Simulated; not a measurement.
# Alloy of KMgF3 and KZnF3 (7 of 8 Mg sites exchanged), 40 atoms

Wanted: the relaxed alloy cell and its gap (PBEsol and HSE06).

Method: density functional theory, PAW datasets, plane waves.

## (1) The system as built

40 atoms (8 K, 7 Zn, 1 Mg, 24 F); a = 8.090 Å, b = 8.090 Å, c = 8.090 Å, α = 90.00°, β = 90.00°, γ = 90.00°. All atoms were shaken off their sites by about 0.02 Å along each axis.

Steps to follow: (2) PBEsol cell relaxation at the single k point (¼, ¼, ¼), on 7 threads of Arm Neoverse-V2; (3) HSE06 single point at the Γ point alone, on 7 threads of Arm Neoverse-V2.

## (2) Relaxing cell and atoms with PBEsol

Contents of in.yaml:

```yaml
crystal:
  lattice:
    - [8.089888, 0.000000, 0.000000]
    - [0.000000, 8.089888, 0.000000]
    - [0.000000, 0.000000, 8.089888]
  atoms:
    - { symbol: K, position: [0.002740, 0.001364, 0.000198] }
    - { symbol: K, position: [0.000678, 0.999513, 0.494382] }
    - { symbol: K, position: [0.994312, 0.499525, 0.998627] }
    - { symbol: K, position: [0.003342, 0.501582, 0.499880] }
    - { symbol: K, position: [0.503503, 0.002210, 0.998210] }
    - { symbol: K, position: [0.501088, 0.002605, 0.499336] }
    - { symbol: K, position: [0.497696, 0.498654, 0.000196] }
    - { symbol: K, position: [0.498982, 0.501023, 0.501380] }
    - { symbol: Zn, position: [0.249028, 0.251329, 0.252932] }
    - { symbol: Zn, position: [0.255929, 0.250246, 0.751281] }
    - { symbol: Zn, position: [0.250344, 0.752846, 0.752454] }
    - { symbol: Zn, position: [0.749758, 0.250957, 0.251441] }
    - { symbol: Zn, position: [0.746645, 0.244926, 0.746964] }
    - { symbol: Zn, position: [0.752816, 0.745966, 0.249802] }
    - { symbol: Zn, position: [0.745495, 0.747502, 0.748108] }
    - { symbol: Mg, position: [0.251398, 0.753523, 0.251682] }
    - { symbol: F, position: [0.252291, 0.252308, 0.998444] }
    - { symbol: F, position: [0.249080, 0.251596, 0.501915] }
    - { symbol: F, position: [0.248142, 0.748031, 0.002781] }
    - { symbol: F, position: [0.251103, 0.752778, 0.496070] }
    - { symbol: F, position: [0.747688, 0.249326, 0.997015] }
    - { symbol: F, position: [0.749476, 0.252797, 0.496826] }
    - { symbol: F, position: [0.750452, 0.750520, 0.001579] }
    - { symbol: F, position: [0.745840, 0.752246, 0.498693] }
    - { symbol: F, position: [0.999506, 0.250632, 0.252450] }
    - { symbol: F, position: [0.000544, 0.249472, 0.748630] }
    - { symbol: F, position: [0.998078, 0.750852, 0.250672] }
    - { symbol: F, position: [0.002100, 0.750909, 0.747090] }
    - { symbol: F, position: [0.500436, 0.249474, 0.255499] }
    - { symbol: F, position: [0.500002, 0.249957, 0.747844] }
    - { symbol: F, position: [0.500651, 0.747246, 0.252027] }
    - { symbol: F, position: [0.503073, 0.750016, 0.750231] }
    - { symbol: F, position: [0.254916, 0.998478, 0.248352] }
    - { symbol: F, position: [0.251414, 0.000313, 0.752349] }
    - { symbol: F, position: [0.246815, 0.502859, 0.244953] }
    - { symbol: F, position: [0.249849, 0.502224, 0.742581] }
    - { symbol: F, position: [0.751106, 0.002942, 0.248118] }
    - { symbol: F, position: [0.748206, 0.997680, 0.756547] }
    - { symbol: F, position: [0.750488, 0.500977, 0.249410] }
    - { symbol: F, position: [0.755488, 0.499594, 0.747039] }
  symmetry: { detect: false }
kpoints:
  mp_grid: { grid: [1, 1, 1], shift: [0.25, 0.25, 0.25] }
hamiltonian:
  xc: pbesol
scf:
  occupations: { method: fermi_dirac, width: 0.01 }
relax:
  f_tol: 0.03
  max_steps: 80
  escape_saddle: false
  adjacent_minimum: "off"
  cell: { fix: [shape] }
output:
  forces: true
  eigenvalues: true
  populations: true
```

Command:

```sh
dft run in.yaml --threads 7 --pin off --max-ram 13300MiB --runs-dir r --events-out ev --progress --plain
```

The log of this run was not kept. Its report gave:

```
                           item             value
                    plane waves             10395
                       k points                 1
                          bands               207
                      electrons               334
SCF iterations of the last step                 7
               free energy (eV)       -56256.0399
        E at zero smearing (eV)       -56256.0399
              Fermi energy (eV)             6.270
           largest force (eV/Å)  0.009 on atom 35
                 pressure (GPa)             -0.01
```

Run time: 17 s. Hardware: 7 threads of Arm Neoverse-V2, shared host; peak memory 1.1 GiB.

The walk (solves on a freshly chosen basis count as rows, and their energies jump a little):

```
accepted step  energy change (eV)  largest force component (eV/Å)  SCF cycles  pressure (GPa)
            1               0.000                           0.623           9            0.14
            2              -0.059                           0.339           7            0.06
            3              -0.127                           0.008           7           -0.01
            4              -0.127                           0.007           7           -0.01
```

Largest shifts, less the median shift:

```
atom  shift (Å)      dx      dy      dz
Zn13      0.059   0.029   0.047   0.021
 F38      0.056   0.010   0.025  -0.049
  K3      0.051   0.050   0.009   0.004
 F36      0.049  -0.001  -0.011   0.048
Zn15      0.048   0.039   0.026   0.012
 F35      0.047   0.025   0.005   0.039
  K2      0.046  -0.004   0.012   0.045
Zn10      0.046  -0.044   0.003  -0.014
```

|  | before | after | change |
| --- | --- | --- | --- |
| a (Å) | 8.090 | 8.091 | +0.01 % |
| b (Å) | 8.090 | 8.091 | +0.01 % |
| c (Å) | 8.090 | 8.091 | +0.01 % |
| volume (Å³/atom) | 13.236 | 13.240 | +0.03 % |

Bond lengths by pair after relaxation (within a distance cut, which drops stretched bonds):

```
pair  count  mean (Å)  spread (Å)  least   most
 F–K     96     2.861       0.006  2.848  2.872
F–Mg      6     2.001       0.000  2.000  2.001
F–Zn     42     2.026       0.008  2.021  2.045
```

Top filled level 3.747 eV, lowest empty level 8.792 eV: 5.04 eV apart at the single k point (¼, ¼, ¼).

## (3) Single point with HSE06

Contents of in.yaml:

```yaml
crystal:
  lattice:
    - [8.090691, 0.000000, 0.000000]
    - [0.000000, 8.090691, 0.000000]
    - [0.000000, 0.000000, 8.090691]
  atoms:
    - { symbol: K, position: [0.999875, 0.000539, 0.999272] }
    - { symbol: K, position: [0.000033, 0.000587, 0.499983] }
    - { symbol: K, position: [0.000342, 0.500312, 0.999260] }
    - { symbol: K, position: [0.000249, 0.500227, 0.500008] }
    - { symbol: K, position: [0.500708, 0.000523, 0.999795] }
    - { symbol: K, position: [0.500357, 0.000414, 0.499374] }
    - { symbol: K, position: [0.500363, 0.500447, 0.999712] }
    - { symbol: K, position: [0.500335, 0.500405, 0.499584] }
    - { symbol: Zn, position: [0.250303, 0.250386, 0.249609] }
    - { symbol: Zn, position: [0.250389, 0.250303, 0.749615] }
    - { symbol: Zn, position: [0.250285, 0.750429, 0.749533] }
    - { symbol: Zn, position: [0.750373, 0.250477, 0.249724] }
    - { symbol: Zn, position: [0.750166, 0.250416, 0.749616] }
    - { symbol: Zn, position: [0.750304, 0.750335, 0.249692] }
    - { symbol: Zn, position: [0.750136, 0.750405, 0.749635] }
    - { symbol: Mg, position: [0.250214, 0.750440, 0.249542] }
    - { symbol: F, position: [0.251159, 0.251075, 0.999697] }
    - { symbol: F, position: [0.249720, 0.249676, 0.499427] }
    - { symbol: F, position: [0.249626, 0.749761, 0.002237] }
    - { symbol: F, position: [0.250732, 0.751063, 0.496746] }
    - { symbol: F, position: [0.749548, 0.251157, 0.999631] }
    - { symbol: F, position: [0.750878, 0.249946, 0.499666] }
    - { symbol: F, position: [0.750906, 0.749785, 0.999817] }
    - { symbol: F, position: [0.749315, 0.751286, 0.499477] }
    - { symbol: F, position: [0.000453, 0.249984, 0.249093] }
    - { symbol: F, position: [0.000367, 0.249536, 0.750187] }
    - { symbol: F, position: [0.002904, 0.750906, 0.250289] }
    - { symbol: F, position: [0.000358, 0.751311, 0.748952] }
    - { symbol: F, position: [0.500168, 0.250779, 0.250400] }
    - { symbol: F, position: [0.500246, 0.251238, 0.748802] }
    - { symbol: F, position: [0.497537, 0.749724, 0.248930] }
    - { symbol: F, position: [0.500069, 0.749724, 0.750216] }
    - { symbol: F, position: [0.250676, 0.997663, 0.248844] }
    - { symbol: F, position: [0.251109, 0.000251, 0.750279] }
    - { symbol: F, position: [0.249797, 0.503128, 0.249910] }
    - { symbol: F, position: [0.249599, 0.500538, 0.748621] }
    - { symbol: F, position: [0.749794, 0.000342, 0.249003] }
    - { symbol: F, position: [0.749265, 0.000418, 0.750572] }
    - { symbol: F, position: [0.750716, 0.500551, 0.250255] }
    - { symbol: F, position: [0.751128, 0.500513, 0.748982] }
kpoints:
  mp_grid: { grid: [1, 1, 1] }
hamiltonian:
  xc: hse06
scf:
  occupations: { method: fermi_dirac, width: 0.01 }
output:
  forces: true
  eigenvalues: true
  populations: true
  eigenstates: { kpoints: [[0, 0, 0]], e_range: [-6.0, 6.0], localisation: true }
```

Command:

```sh
dft run in.yaml --threads 7 --pin off --max-ram 13300MiB --runs-dir r --events-out ev --progress --plain
```

From the report of the run (the log itself wasn't saved):

```
                   item             value
            plane waves             10395
               k points                 1
                  bands               207
              electrons               334
         SCF iterations                14
   outer exchange loops                 2
       free energy (eV)       -56903.6410
E at zero smearing (eV)       -56903.6410
      Fermi energy (eV)             5.683
   largest force (eV/Å)  0.094 on atom 27
```

Run time: 57 s. Hardware: 7 threads of Arm Neoverse-V2, shared host; peak memory 2.4 GiB.

Spacing of the frontier levels at the Γ point alone: 6.54 eV (2.409 to 8.948 eV).

Frontier states and how far they spread:

```
level (eV)  spin  filling  atoms sharing it  main element  its share  largest atom
     -0.48  both     2.00              16.2             F       0.65             –
     -0.48  both     2.00              16.2             F       0.65    Zn9 (0.13)
      0.00  both     2.00              12.5             F       0.63   Zn13 (0.10)
      0.00  both     2.00              14.3             F       0.63    F30 (0.11)
      0.00  both     2.00              16.1             F       0.63    Zn9 (0.10)
      6.54  both     0.00              31.4             F       0.52             –
```

Forces by HSE06 reach 0.09 eV/Å at most on these atoms (on F27).

## (4) Results

```
             level                  time   k points  top filled to lowest empty (eV)
PBEsol, relaxation  17 s (7 CPU threads)  (¼, ¼, ¼)                             5.04
             HSE06  57 s (7 CPU threads)          Γ                             6.54
```

| quantity | value |
| --- | --- |
| relaxation | 4 recorded steps, 0.13 eV gained |
| largest shift | 0.06 Å (Zn13) |
| relaxed cell | a = 8.091 Å, b = 8.091 Å, c = 8.091 Å, α = 90.00°, β = 90.00°, γ = 90.00° |
| mean bonds | F–K 2.861, F–Mg 2.001, F–Zn 2.026 Å |

**In words.** The relaxation lowers the energy by 0.13 eV; the largest shift is 0.06 Å (Zn13), while the volume changes by +0.0 %. The mean lengths of the listed bonds run from F–Mg 2.00 Å to F–K 2.86 Å. Rows on different k points differ by sampling as well as by level. With one k point the spacing samples only the states that fold onto it, so it can exceed the gap over the zone.
